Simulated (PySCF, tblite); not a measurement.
# C₆H₁₀BF: geometry, infrared bands and NMR shifts

Aim: predict the infrared bands and NMR shifts of C₆H₁₀BF (`C=C(C)/C=C(\C)BF`).

The runs use tblite 0.8.0 and PySCF 2.14.0, with density-fitted response routines of our own; the level of theory stands in each step. All values are computed, except where a source is named. Atoms count from 0, in the outputs and in this text.

## Step 1: The starting structure

18 atoms, charge 0, multiplicity 1; geometry from: force field or distance geometry start.

Bonds of the start (Å): C0–C1 1.33, C1–C2 1.49, C1–C3 1.49, C3–C4 1.33, C4–C5 1.52, C4–B6 1.58, B6–F7 1.45, C0–H8 1.08, C0–H9 1.10, C2–H10 1.12, C2–H11 1.10, C2–H12 1.12, C3–H13 1.10, C5–H14 1.10, C5–H15 1.11, C5–H16 1.11, B6–H17 1.19.

## Step 2: Relaxing the molecule with GFN2-xTB

What the job is given:

```
{"job": {"kind": "relax", "xc": "GFN2-xTB", "basis": "xTB"}, "charge": 0, "multiplicity": 1}
C     -1.859600    -0.319500     1.666500
C     -1.138900    -0.405700     0.546900
C     -1.807200    -0.418900    -0.780500
C      0.332500    -0.570600     0.666600
C      1.246100     0.102800    -0.034700
C      0.869800     1.186800    -1.024200
B      2.772900    -0.241200     0.143200
F      3.792700     0.437600    -0.624600
H     -1.398000    -0.336600     2.646800
H     -2.949400    -0.215200     1.620000
H     -2.751200    -1.021100    -0.744100
H     -1.164100    -0.872100    -1.554200
H     -2.081300     0.623400    -1.070700
H      0.678700    -1.280900     1.427100
H      0.587300     0.744900    -1.992400
H      1.722200     1.881800    -1.183300
H      0.037600     1.804100    -0.626600
H      3.101000    -1.093300     0.906700
```

The run is started by

```console
$ OMP_NUM_THREADS=1 python probes_run.py task.json out
```

The driver reads the jobs from task.json and runs them one after another.

Output:

```text
step      E/eV     max force
  0    -650.10443    3.211
  1    -650.33892    1.845
  2    -650.40260    1.850
  3    -650.43681    0.545
  4    -650.45283    0.308
  5    -650.46074    0.234
  6    -650.46451    0.185
  7    -650.46775    0.131
  8    -650.46945    0.117
  9    -650.47042    0.069
 10    -650.47112    0.065
 11    -650.47185    0.064
 12    -650.47248    0.079
 13    -650.47303    0.062
 14    -650.47355    0.055
 15    -650.47411    0.062
 16    -650.47470    0.056
 17    -650.47523    0.058
 18    -650.47560    0.039
 19    -650.47581    0.038
 20    -650.47595    0.027
 21    -650.47607    0.029
 22    -650.47620    0.027
 23    -650.47635    0.039
 24    -650.47652    0.046
 25    -650.47677    0.043
 26    -650.47713    0.051
 27    -650.47765    0.061
 28    -650.47823    0.057
 29    -650.47873    0.064
 30    -650.47916    0.062
 31    -650.47953    0.050
 32    -650.47992    0.062
 33    -650.48033    0.068
 34    -650.48075    0.064
 35    -650.48123    0.059
 36    -650.48181    0.055
 37    -650.48238    0.061
 38    -650.48281    0.051
 39    -650.48311    0.033
 40    -650.48331    0.033
 41    -650.48346    0.031
 42    -650.48359    0.027
 43    -650.48368    0.021
 44    -650.48375    0.020
 45    -650.48383    0.019
 46    -650.48391    0.029
 47    -650.48400    0.026
 48    -650.48415    0.033
 49    -650.48434    0.037
 50    -650.48458    0.049
 51    -650.48491    0.056
 52    -650.48534    0.053
 53    -650.48581    0.055
 54    -650.48630    0.062
 55    -650.48678    0.053
 56    -650.48725    0.046
 57    -650.48771    0.050
 58    -650.48818    0.050
 59    -650.48859    0.064
 60    -650.48898    0.065
 61    -650.48941    0.063
 62    -650.48990    0.055
 63    -650.49040    0.059
 64    -650.49092    0.046
 65    -650.49147    0.047
 66    -650.49187    0.047
 67    -650.49224    0.055
 68    -650.49258    0.051
 69    -650.49287    0.049
 70    -650.49327    0.043
 71    -650.49355    0.043
 72    -650.49407    0.056
 73    -650.49467    0.061
 74    -650.49543    0.065
 75    -650.49619    0.068
 76    -650.49683    0.064
 77    -650.49738    0.068
 78    -650.49768    0.072
 79    -650.49832    0.072
 80    -650.49870    0.044
 81    -650.49906    0.035
 82    -650.49927    0.038
 83    -650.49969    0.051
 84    -650.50029    0.071
 85    -650.50119    0.082
 86    -650.50193    0.070
 87    -650.50251    0.061
 88    -650.50300    0.060
 89    -650.50346    0.038
 90    -650.50380    0.075
 91    -650.50410    0.036
 92    -650.50440    0.034
 93    -650.50478    0.034
 94    -650.50495    0.027
 95    -650.50521    0.028
 96    -650.50544    0.034
 97    -650.50561    0.027
 98    -650.50573    0.024
 99    -650.50583    0.022
100    -650.50594    0.022
101    -650.50605    0.021
102    -650.50616    0.023
103    -650.50623    0.021
104    -650.50629    0.019
105    -650.50634    0.020
106    -650.50640    0.014
107    -650.50645    0.015
108    -650.50650    0.017
109    -650.50655    0.017
110    -650.50662    0.017
111    -650.50669    0.016
112    -650.50676    0.019
113    -650.50681    0.018
114    -650.50686    0.020
115    -650.50692    0.022
116    -650.50700    0.026
117    -650.50710    0.022
118    -650.50716    0.047
119    -650.50721    0.026
120    -650.50727    0.018
121    -650.50732    0.016
122    -650.50737    0.018
123    -650.50742    0.013
124    -650.50745    0.012
125    -650.50747    0.011
126    -650.50750    0.011
127    -650.50753    0.015
128    -650.50757    0.015
129    -650.50761    0.018
130    -650.50765    0.017
131    -650.50769    0.015
132    -650.50772    0.013
133    -650.50775    0.013
134    -650.50777    0.012
135    -650.50779    0.010
```

Relaxation path: (not every step is listed)

| step | energy from step 0 (eV) | largest force (eV/Å) |
| --- | --- | --- |
| 0 | 0.0000 | 3.2109 |
| 1 | -0.2345 | 1.8452 |
| 2 | -0.2982 | 1.8498 |
| 3 | -0.3324 | 0.5454 |
| 4 | -0.3484 | 0.3083 |
| 5 | -0.3563 | 0.2339 |
| 6 | -0.3601 | 0.1847 |
| 7 | -0.3633 | 0.1307 |
| 8 | -0.3650 | 0.1167 |
| 20 | -0.3715 | 0.0266 |
| 32 | -0.3755 | 0.0619 |
| 44 | -0.3793 | 0.0196 |
| 56 | -0.3828 | 0.0463 |
| 68 | -0.3881 | 0.0511 |
| 80 | -0.3943 | 0.0438 |
| 92 | -0.4000 | 0.0344 |
| 104 | -0.4019 | 0.0185 |
| 116 | -0.4026 | 0.0258 |
| 128 | -0.4031 | 0.0149 |
| 130 | -0.4032 | 0.0167 |
| 131 | -0.4033 | 0.0149 |
| 132 | -0.4033 | 0.0131 |
| 133 | -0.4033 | 0.0132 |
| 134 | -0.4033 | 0.0116 |
| 135 | -0.4034 | 0.0100 |

Close pairs (by a distance rule), those that changed most:

| bond | before (Å) | after (Å) | change (Å) |
| --- | --- | --- | --- |
| B6–F7 | 1.446 | 1.324 | -0.122 |
| C1–C3 | 1.485 | 1.452 | -0.034 |
| C2–H10 | 1.120 | 1.088 | -0.033 |
| C2–H12 | 1.116 | 1.087 | -0.029 |
| C4–B6 | 1.575 | 1.550 | -0.025 |
| C5–H15 | 1.111 | 1.087 | -0.024 |
| C5–H16 | 1.110 | 1.088 | -0.021 |
| C3–C4 | 1.334 | 1.355 | +0.021 |

The next job starts from the end point, and lists it.

## Step 3: Infrared spectrum with GFN2-xTB

What the job is given:

```
{"job": {"kind": "ir", "xc": "GFN2-xTB", "basis": "xTB"}, "charge": 0, "multiplicity": 1}
C     -1.837590    -0.993986     1.605153
C     -1.157800    -0.427835     0.600747
C     -1.895452     0.093507    -0.595929
C      0.286956    -0.343545     0.715545
C      1.246007     0.171501    -0.091326
C      0.984726     0.836460    -1.418051
B      2.715915     0.074343     0.392178
F      3.687432     0.566717    -0.359895
H     -1.343625    -1.381197     2.480147
H     -2.910361    -1.086593     1.585715
H     -2.965287    -0.054033    -0.467486
H     -1.584670    -0.430728    -1.496521
H     -1.708144     1.155159    -0.733932
H      0.647029    -0.783780     1.638979
H      0.464966     0.169752    -2.102335
H      1.927630     1.123670    -1.876632
H      0.384481     1.735746    -1.293177
H      3.049026    -0.418841     1.405166
```

Output:

```text
mode    cm-1     km/mol
  1      21.9      0.02
  2      67.2      0.31
  3      89.5      0.17
  4     161.4      1.80
  5     192.4      1.42
  6     268.8      0.43
  7     286.3      2.02
  8     291.1      1.25
  9     363.5      1.20
 10     389.5      0.39
 11     486.2      2.09
 12     519.9      1.50
 13     627.4     13.85
 14     673.0      4.63
 15     727.0    112.16
 16     819.2     15.71
 17     878.9      0.33
 18     883.4      1.61
 19     885.6     25.77
 20     968.8      0.67
 21    1013.0      0.41
 22    1029.2      5.50
 23    1035.6      4.87
 24    1052.6     29.91
 25    1054.2     35.73
 26    1158.3      6.17
 27    1275.2    645.91
 28    1315.6     11.38
 29    1356.0     51.67
 30    1389.3      1.73
 31    1403.9     14.41
 32    1425.0      1.44
 33    1472.3      9.84
 34    1475.0      0.75
 35    1499.9      7.95
 36    1502.8      3.15
 37    1600.5     76.35
 38    1644.4      7.35
 39    2602.9    142.49
 40    3014.0     18.73
 41    3023.1     10.49
 42    3031.8     24.33
 43    3034.0     40.52
 44    3039.4     21.90
 45    3044.1     31.69
 46    3050.3     17.00
 47    3103.9     16.01
 48    3129.4     45.02
```

The strongest bands and the atoms that carry them (share of the mass-weighted mode):

| cm⁻¹ | km/mol | atoms |
| --- | --- | --- |
| 727 | 112.2 | H17 48 %, B6 36 % |
| 1054 | 35.7 | H15 32 %, C5 20 % |
| 1275 | 645.9 | B6 58 %, F7 13 %, C4 12 % |
| 1356 | 51.7 | H13 58 %, C4 16 % |
| 1600 | 76.3 | C3 49 %, C4 43 % |
| 2603 | 142.5 | H17 92 % |
| 3034 | 40.5 | H13 68 %, H12 15 % |
| 3129 | 45.0 | H9 45 %, H8 45 % |

## Step 4: Shielding tensors: PBE0/pcSseg-1

Settings changed since step 3:

```diff
@@ -1,2 +1,2 @@
-{"job": {"kind": "ir", "xc": "GFN2-xTB", "basis": "xTB"}, "charge": 0, "multiplicity": 1}
+{"job": {"kind": "nmr", "xc": "PBE0", "basis": "pcSseg-1"}, "charge": 0, "multiplicity": 1}
 C     -1.837590    -0.993986     1.605153
```

Level: GIAO PBE0/pcSseg-1 NMR shielding, non-relativistic, gas phase.

Output:

```text
coarse grid: 14888 points
cycle   1  E = -358.7956249776  dE =  8.395e-01  |g| = 5.459e-01  |ddm| = 3.822e+00
cycle   2  E = -358.7713499716  dE =  2.428e-02  |g| = 7.075e-01  |ddm| = 9.813e-01
cycle   3  E = -358.8578723497  dE = -8.652e-02  |g| = 8.775e-02  |ddm| = 5.502e-01
cycle   4  E = -358.8592264059  dE = -1.354e-03  |g| = 2.892e-02  |ddm| = 9.419e-02
cycle   5  E = -358.8594072191  dE = -1.808e-04  |g| = 9.250e-03  |ddm| = 3.667e-02
cycle   6  E = -358.8594275697  dE = -2.035e-05  |g| = 4.441e-03  |ddm| = 1.387e-02
cycle   7  E = -358.8594323742  dE = -4.805e-06  |g| = 6.005e-04  |ddm| = 4.105e-03
final grid: 143784 points
cycle   8  E = -358.9108639587  dE = -6.481e-05  |g| = 8.480e-03  |ddm| = 4.265e-02
cycle   9  E = -358.9108607747  dE =  3.184e-06  |g| = 9.204e-03  |ddm| = 1.589e-02
cycle  10  E = -358.9108821188  dE = -2.134e-05  |g| = 1.319e-03  |ddm| = 8.782e-03
cycle  11  E = -358.9108825298  dE = -4.110e-07  |g| = 3.934e-04  |ddm| = 1.464e-03
cycle  12  E = -358.9108825708  dE = -4.105e-08  |g| = 1.002e-04  |ddm| = 4.838e-04
cycle  13  E = -358.9108825735  dE = -2.638e-09  |g| = 3.633e-05  |ddm| = 1.488e-04
cycle  14  E = -358.9108825737  dE = -2.552e-10  |g| = 9.840e-06  |ddm| = 3.426e-05
converged SCF energy = -358.9108825737

GIAO shielding tensors (ppm)
atom      isotropic    diamagn.    paramagn.     s11        s22        s33       span
  0 C       51.673     252.417    -200.744    -48.488     67.352    136.155    184.643
  1 C       33.716     259.817    -226.101    -80.757     23.575    158.330    239.087
  2 C      161.486     247.694     -86.208    148.946    158.383    177.130     28.184
  3 C       19.590     255.129    -235.539    -93.312     20.445    131.637    224.949
  4 C       41.395     259.186    -217.791    -40.271     -5.119    169.574    209.845
  5 C      172.524     249.513     -76.989    160.155    177.770    179.645     19.490
  6 B       53.168     193.303    -140.135     12.688     62.680     84.135     71.447
  7 F      201.147     466.153    -265.006     20.444    103.164    479.833    459.389
  8 H       26.128      31.837      -5.709     23.168     25.220     29.995      6.827
  9 H       26.005      30.468      -4.464     22.974     25.178     29.861      6.887
 10 H       29.717      29.635       0.082     25.544     28.907     34.699      9.155
 11 H       29.231      30.787      -1.555     25.107     29.015     33.572      8.465
 12 H       29.206      30.941      -1.735     24.880     29.204     33.533      8.652
 13 H       24.596      35.363     -10.767     21.846     22.858     29.084      7.238
 14 H       29.661      31.509      -1.848     24.756     29.671     34.555      9.799
 15 H       29.371      30.020      -0.649     24.353     29.150     34.609     10.257
 16 H       29.735      31.279      -1.544     25.093     29.349     34.764      9.671
 17 H       26.554      29.886      -3.333     24.804     26.253     28.605      3.801
```

It took 1.9 min on 1 thread of Intel Xeon at 2.50GHz, shared host; peak memory 0.83 GiB.

Shifts follow as δ = σ(reference) − σ, with reference shieldings (ppm) from runs at the same level and on the same kind of geometry: 1H TMS 31.72, 13C TMS 186.9, 19F CFCl3 170.9, 11B BF3·OEt2 100.1. The references are single molecules in the gas phase, so shifts against H2O, NH3, PH3, H3PO4 or CFCl3 are not on the usual liquid scales and can be off by tens of ppm. Atoms listed in one row are averaged.

| atoms | environment | σ (ppm) | δ (ppm) | δ scaled to CDCl3 |
| --- | --- | --- | --- | --- |
| C3 | alkene CH | 19.6 | 167.3 | 161.4 |
| C1 | fully substituted alkene carbon | 33.7 | 153.2 | 147.6 |
| C4 | fully substituted alkene carbon | 41.4 | 145.5 | 140.1 |
| C0 | terminal =CH2 carbon | 51.7 | 135.3 | 130.1 |
| C2 | allylic methyl carbon | 161.5 | 25.4 | 22.9 |
| C5 | allylic methyl carbon | 172.5 | 14.4 | 12.1 |
| H13 | hydrogen on an alkene CH | 24.60 | 7.12 | 6.82 |
| H9 | hydrogen on a terminal =CH2 carbon | 26.00 | 5.71 | 5.49 |
| H8 | hydrogen on a terminal =CH2 carbon | 26.13 | 5.59 | 5.37 |
| H17 | hydrogen on a boron bonded to C, F | 26.55 | 5.16 | – |
| H10, H11, H12 | hydrogen on an allylic methyl carbon | 29.38 | 2.33 | 2.30 |
| H14, H15, H16 | hydrogen on an allylic methyl carbon | 29.59 | 2.13 | 2.11 |
| B6 | boron bonded to C, F, H | 53.2 | 46.9 | – |
| F7 | fluorine bonded to B | 201.1 | -30.2 | – |

The scaled column applies a straight-line fit of computed shieldings to shifts measured in CDCl3, and one for carbons that bear F (root-mean-square error 0.16 ppm for H, 1.9 ppm for C).

Charges from the same density, by scheme (e):

| atoms | Mulliken | IAO | Hirshfeld | ESP fit |
| --- | --- | --- | --- | --- |
| C0 | -0.05 | -0.30 | -0.09 | -0.68 |
| C1 | -0.43 | 0.02 | 0.01 | 0.68 |
| C2 | -0.14 | -0.42 | -0.11 | -0.74 |
| C3 | 0.00 | -0.09 | -0.02 | -0.68 |
| C4 | -0.47 | -0.16 | -0.07 | 0.30 |
| C5 | -0.19 | -0.43 | -0.12 | -0.52 |
| B6 | 0.55 | 0.36 | 0.20 | 0.33 |
| F7 | -0.29 | -0.31 | -0.13 | -0.24 |

Mayer bond orders: C0–C1 1.89, C1–C2 1.06, C1–C3 1.09, C3–C4 1.75, C4–C5 1.07, C4–B6 0.99, B6–F7 1.11.

Orbitals, density, ELF and potential are computed afterwards from the orbital file.

Frontier orbitals at PBE0/pcSseg-1, with the share of their density that lies nearest to each atom:

| orbital | energy (eV) | lies on |
| --- | --- | --- |
| HOMO | -6.87 | C0, C4 about 25 % each; C1, C3 about 12 % each |
| LUMO | -1.86 | B6 21 %; C0, C3 about 18 % each; C4 14 % |

ELF in a plane through or near 14 of the atoms.

Ten even steps from ' ' (0.00) to '@' (1.00):
```
                                                        
                                                        
                                                        
                                                        
              ....                                      
            ==@@@@++--==--    ..--::::++##==            
            %%@@@@@@==++++..  --**++**@@@@@@::          
            ..@@@@@@::++++..  ----%%##@@@@@@==          
          ..  ::##**++**==    ::++..**@@@@**            
      ..==####..  --##**++--::==%%%%==..                
      ::##%%%%++::%%==@@##****%%**::++::++%%%%--        
      --%%%%++++..**@@++%%==..@@--%%**==@@@@@@@@        
      --**####::@@..**::++++++++--**::++@@@@@@%%        
        ......%%@@@@++  %%@@@@++..##@@%%++++++..        
            ::@@@@@@%%  %%@@@@++::@@@@@@**              
            %%@@@@@@%%  --@@%%  ::@@@@@@%%              
            ++@@@@@@++    ..      ##@@%%--              
              ..::..                                    
                                                        
                                                        
```
The map spans 12.6 Å across and 9.8 Å up, centred on the molecule. Atoms in the plane (x, y in Å): C0 (2.3, -1.2), C1 (1.3, -0.3), C2 (1.6, 1.1), C3 (0.0, -0.8), C4 (-1.2, -0.2), C5 (-1.4, 1.3), B6 (-2.5, -1.1), F7 (-3.7, -0.6), H8 (2.1, -2.3), H9 (3.4, -0.9), H10 (2.7, 1.3), H13 (-0.1, -1.9), H15 (-2.5, 1.5), H17 (-2.5, -2.3).

log10 of the density (e/Å³) in the same plane.

Ten even steps from '0' (-4.0) to '9' (2.4):
```
0000000000000000000000000000
0000000000000000000000000000
0000000000110000000000000000
0000000122222212222110000000
0000001233333323333221000000
0000013445554434454443210000
0000123566665445665554210000
0000123566875445686664310000
0002334456665445666654310000
0013456545666555665543321000
0024577656696666876554431000
0024677666666876666666532000
0024566686556666568866432000
0002344566545665456654321000
0001234566545554456653221000
0000123455433443345442100000
0000122344322222233331100000
0000011222211111112110000000
0000000111100000000000000000
0000000000000000000000000000
```
The map spans 12.6 Å across and 9.8 Å up, centred on the molecule. Atoms in the plane (x, y in Å): C0 (2.3, -1.2), C1 (1.3, -0.3), C2 (1.6, 1.1), C3 (0.0, -0.8), C4 (-1.2, -0.2), C5 (-1.4, 1.3), B6 (-2.5, -1.1), F7 (-3.7, -0.6), H8 (2.1, -2.3), H9 (3.4, -0.9), H10 (2.7, 1.3), H13 (-0.1, -1.9), H15 (-2.5, 1.5), H17 (-2.5, -2.3).

On the surface of density 0.002 e/bohr³ the electrostatic potential runs from -0.94 V near F7 to 0.95 V near B6.

## Step 5: Outcome

```
                                                              quantity                                       value
                             strongest single infrared mode (GFN2-xTB)                       1275 cm⁻¹, 646 km/mol
                                          zero-point energy (GFN2-xTB)                               90.6 kcal/mol
                                13C shifts against TMS (PBE0/pcSseg-1)  167.3, 153.2, 145.5, 135.3, 25.4, 14.4 ppm
1H shifts against TMS (PBE0/pcSseg-1, means over atoms taken as alike)      7.12, 5.71, 5.59, 5.16, 2.33, 2.13 ppm
                           11B shifts against BF3·OEt2 (PBE0/pcSseg-1)                                    46.9 ppm
                              19F shifts against CFCl3 (PBE0/pcSseg-1)                                   -30.2 ppm
                                 surface potential, least and greatest                          -0.94 V and 0.95 V
```

The optimisation took 135 steps and gained 0.403 eV; among the close pairs (by a distance rule), B6–F7 changed most, from 1.446 to 1.324 Å. All 48 modes are real, so the xTB geometry is a minimum. The strongest single mode, at 1275 cm⁻¹, moves mainly B6. Unscaled tight-binding wavenumbers are off by several per cent, some by more. Its intensities can rank the bands wrongly. The most deshielded hydrogen is H13 (hydrogen on an alkene CH), at 7.12 ppm: olefinic region. At PBE0/pcSseg-1: Shielding is most anisotropic at F7 (span 459 ppm, paramagnetic term -265 ppm). By nearest atom (PBE0/pcSseg-1), the HOMO sits on C0, C4 about 25 % each; C1, C3 about 12 % each and the LUMO on B6 21 %; C0, C3 about 18 % each.
